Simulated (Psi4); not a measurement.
# C4F6 (SMILES FC1=C(F)C(F)(F)C1(F)F): B3LYP/6-31G(d) (spherical functions)

Aim: the vertical ionisation energy of C4F6 at B3LYP/6-31G* (spherical functions), from 2 runs. 

The calculation is run with Psi4 1.11.

## (1) The structure to begin with

C4F6: 10 atoms, total charge 0, spin state singlet. As SMILES, `FC1=C(F)C(F)(F)C1(F)F`. The coordinates come from a PBE0-D4/def2-TZVP relaxation.

Bond lengths: F1–C2 1.301 Å, C2–C3 1.334 Å, C3–F4 1.301 Å, C3–C5 1.496 Å, C5–F6 1.340 Å, C5–F7 1.340 Å, C2–C8 1.496 Å, C5–C8 1.568 Å, C8–F9 1.340 Å, C8–F10 1.340 Å. Some angles: F1–C2–C3 135.0°, F1–C2–C8 130.6°, C3–C2–C8 94.5°, C2–C3–F4 135.0°, C2–C3–C5 94.5°, F4–C3–C5 130.6°, C3–C5–F6 116.5°, C3–C5–F7 116.5°, C3–C5–C8 85.5°, F6–C5–F7 107.6°.

## (2) Energy and forces at B3LYP/6-31G(d) (spherical functions)

File c4f6.inp:

```
memory 2200 MB

molecule geom {
  F     -0.13628705    -4.37704034     1.44305156
  C     -0.16542662    -2.09721805     0.52351083
  C     -1.14579764    -1.01765531    -1.53339937
  F     -2.46786894    -1.80952615    -3.44886356
  C     -0.18375697     1.56633729    -0.90618037
  F     -1.93069539     3.34194286    -0.44748715
  F      1.51512571     2.55768762    -2.50180842
  C      0.96842795     0.29778304     1.51055258
  F      0.05028561     1.16108553     3.70754817
  F      3.49595554     0.37660352     1.65305682
  units bohr
  symmetry c1
  no_reorient
  no_com
}

set {
  basis                6-31G*
  reference            rks
  puream               true
  e_convergence        1e-09
  d_convergence        1e-08
  scf_type             pk
  dft_radial_points    99
  dft_spherical_points 590
}

result, w = gradient('b3lyp', return_wfn=True)
```

Command:

```bash
psi4 c4f6.inp c4f6.out -n 1
```

c4f6.out:

```text
[...]
  Running in c1 symmetry.
[...]
  Nuclear repulsion =  597.085670754075636
[...]
  Multiplicity = 1
[...]
  Nalpha       = 39
  Nbeta        = 39
[...]
    Number of basis functions: 140
[...]
   @RKS iter   1:  -751.25535301785681    1.49164e-01   3.99503e-03 ADIIS/DIIS
[...]
   @RKS iter  10:  -751.36253015493674   -1.93268e-11   6.68370e-09 DIIS
[...]
  @RKS Final Energy:  -751.36253015493674
   => Energetics <=
    Nuclear Repulsion Energy =            597.0856707540756361
    One-Electron Energy =               -2228.7834563922519919
    Two-Electron Energy =                 948.7387815535907976
    DFT Exchange-Correlation Energy =     -68.4035260703512051
    Empirical Dispersion Energy =           0.0000000000000000
    VV10 Nonlocal Energy =                  0.0000000000000000
    Total Energy =                       -751.3625301549367350
[...]
 Multipole Moments:
 ------------------------------------------------------------------------------------
     Multipole            Electronic (a.u.)      Nuclear  (a.u.)        Total (a.u.)
 ------------------------------------------------------------------------------------
 L = 1.  Multiply by 2.5417464519 to convert [e a0] to [Debye]
 Dipole X            :         -1.7710519            1.5793196           -0.1917323
 Dipole Y            :         -4.2077473            3.7522592           -0.4554882
 Dipole Z            :         -1.3640769            1.2163788           -0.1476981
 Magnitude           :                                                    0.5157959
[...]
  -Total Gradient:
     Atom            X                  Y                   Z
    ------   -----------------  -----------------  -----------------
       1       -0.000054318620     0.015875758257    -0.006153116030
       2       -0.001149628526    -0.006523981010     0.000575577480
       3       -0.003335777425    -0.004117921274    -0.004026514011
       4        0.009156861373     0.005740242161     0.013164797713
       5       -0.000880324118     0.004965193931    -0.003351453536
       6        0.008810546122    -0.007782464279    -0.003658287408
       7       -0.009325964176    -0.003656099780     0.007159103591
       8        0.003190449978     0.000505460123     0.005118832711
       9        0.005870422492    -0.004550181598    -0.009815414288
      10       -0.012267287521    -0.000420296182     0.000997984617
[...]
```

It took 86 s on 1 thread of Intel Xeon Platinum 8259CL at 2.50GHz (Skylake/Cascade Lake), shared host; peak memory 1.1 GiB.

## (3) The doublet cation at the same level

File job.dat:

```
memory 2.2 GB

molecule molecule1 {
  1 2
  F     -0.072120    -2.316230     0.763630
  C     -0.087540    -1.109800     0.277030
  C     -0.606330    -0.538520    -0.811440
  F     -1.305940    -0.957560    -1.825060
  C     -0.097240     0.828870    -0.479530
  F     -1.021680     1.768480    -0.236800
  F      0.801770     1.353470    -1.323900
  C      0.512470     0.157580     0.799350
  F      0.026610     0.614420     1.961950
  F      1.849980     0.199290     0.874760
  symmetry c1
}

set basis 6-31G*
set reference uks
set puream true
set e_convergence 1e-09
set d_convergence 1e-08
set scf_type pk
set dft_radial_points 99
set dft_spherical_points 590
set maxiter 100

result, w = gradient("b3lyp", return_wfn=True)
oeprop(w, "MULLIKEN_CHARGES", "WIBERG_LOWDIN_INDICES", "MAYER_INDICES")
```

Command:

```bash
psi4 -n 1 job.dat job.out
```

job.out:

```text
[...]
  Running in c1 symmetry.
[...]
  Nuclear repulsion =  597.085670725321961
[...]
  Multiplicity = 2
[...]
  Nalpha       = 39
  Nbeta        = 38
[...]
    Number of basis functions: 140
[...]
   @UKS iter   1:  -750.87806283914006    5.26454e-01   3.48691e-03 ADIIS/DIIS
[...]
   @UKS iter  13:  -750.96035388432767   -1.11413e-11   9.78520e-09 DIIS
[...]
   @S^2 Observed:                7.518470282E-01
[...]
  @UKS Final Energy:  -750.96035388432767
   => Energetics <=
    Nuclear Repulsion Energy =            597.0856707253219611
    One-Electron Energy =               -2209.9073187324374885
    Two-Electron Energy =                 929.8749887448532263
    DFT Exchange-Correlation Energy =     -68.0136946220653584
    Empirical Dispersion Energy =           0.0000000000000000
    VV10 Nonlocal Energy =                  0.0000000000000000
    Total Energy =                       -750.9603538843276738
[...]
 Multipole Moments:
 ------------------------------------------------------------------------------------
     Multipole            Electronic (a.u.)      Nuclear  (a.u.)        Total (a.u.)
 ------------------------------------------------------------------------------------
 L = 1.  Multiply by 2.5417464519 to convert [e a0] to [Debye]
 Dipole X            :         -0.3902748           -0.1947142           -0.5849891
 Dipole Y            :         -0.9271432           -0.4625295           -1.3896727
 Dipole Z            :         -0.3006079           -0.1499575           -0.4505654
 Magnitude           :                                                    1.5736618
[...]
  -Total Gradient:
     Atom            X                  Y                   Z
    ------   -----------------  -----------------  -----------------
       1        0.003724323046    -0.027279592867     0.016661500544
       2       -0.030486243822     0.085200706367    -0.083661061659
       3        0.060183456981    -0.014637806312     0.106538431379
       4       -0.017053001866    -0.004395945770    -0.026929083914
       5       -0.009976969944    -0.051921484251     0.003108232352
       6        0.002605639742     0.014781561120    -0.002393248101
       7        0.001658522326     0.014995563512    -0.001825148156
       8       -0.026202462610    -0.034038353979    -0.030983028327
       9        0.008255453675     0.008558425658     0.009465482226
      10        0.007306483726     0.008773166396     0.010029604865
[...]
```

It took 2.2 min on 1 thread of Intel Xeon Platinum 8259CL at 2.50GHz (Skylake/Cascade Lake), shared host; peak memory 1.1 GiB.

## (4) What came out

At B3LYP/6-31G* (spherical functions):

| quantity | value |
| --- | --- |
| singlet C4F6: total energy | -751.36253 Eh |
| singlet C4F6: dipole moment | 1.31 D |
| singlet C4F6: HOMO energy | -8.26 eV |
| singlet C4F6: LUMO energy | -0.65 eV |
| singlet C4F6: HOMO–LUMO gap | 7.61 eV |
| singlet C4F6: largest force on an atom | 0.876 eV/Å |
| doublet cation: total energy | -750.96035 Eh |
| doublet cation: HOMO energy (highest over α and β) | -15.21 eV |
| doublet cation: LUMO energy (lowest over α and β) | -13.60 eV |
| doublet cation: ⟨S²⟩ | 0.752 |
| doublet cation: largest force on an atom | 6.337 eV/Å |
| vertical ionisation energy (to the doublet cation) | 10.944 eV |

The vertical ionisation energy comes to 10.94 eV (252 kcal/mol). The largest force (singlet C4F6) is 0.88 eV/Å: the shape isn't a stationary point for this species at this level. −ε(HOMO) before ionisation, 8.26 eV, is 2.68 eV below this ionisation energy. Mulliken charges (doublet cation) run from -0.22 on F7 to +0.61 on C5; they depend strongly on the basis.
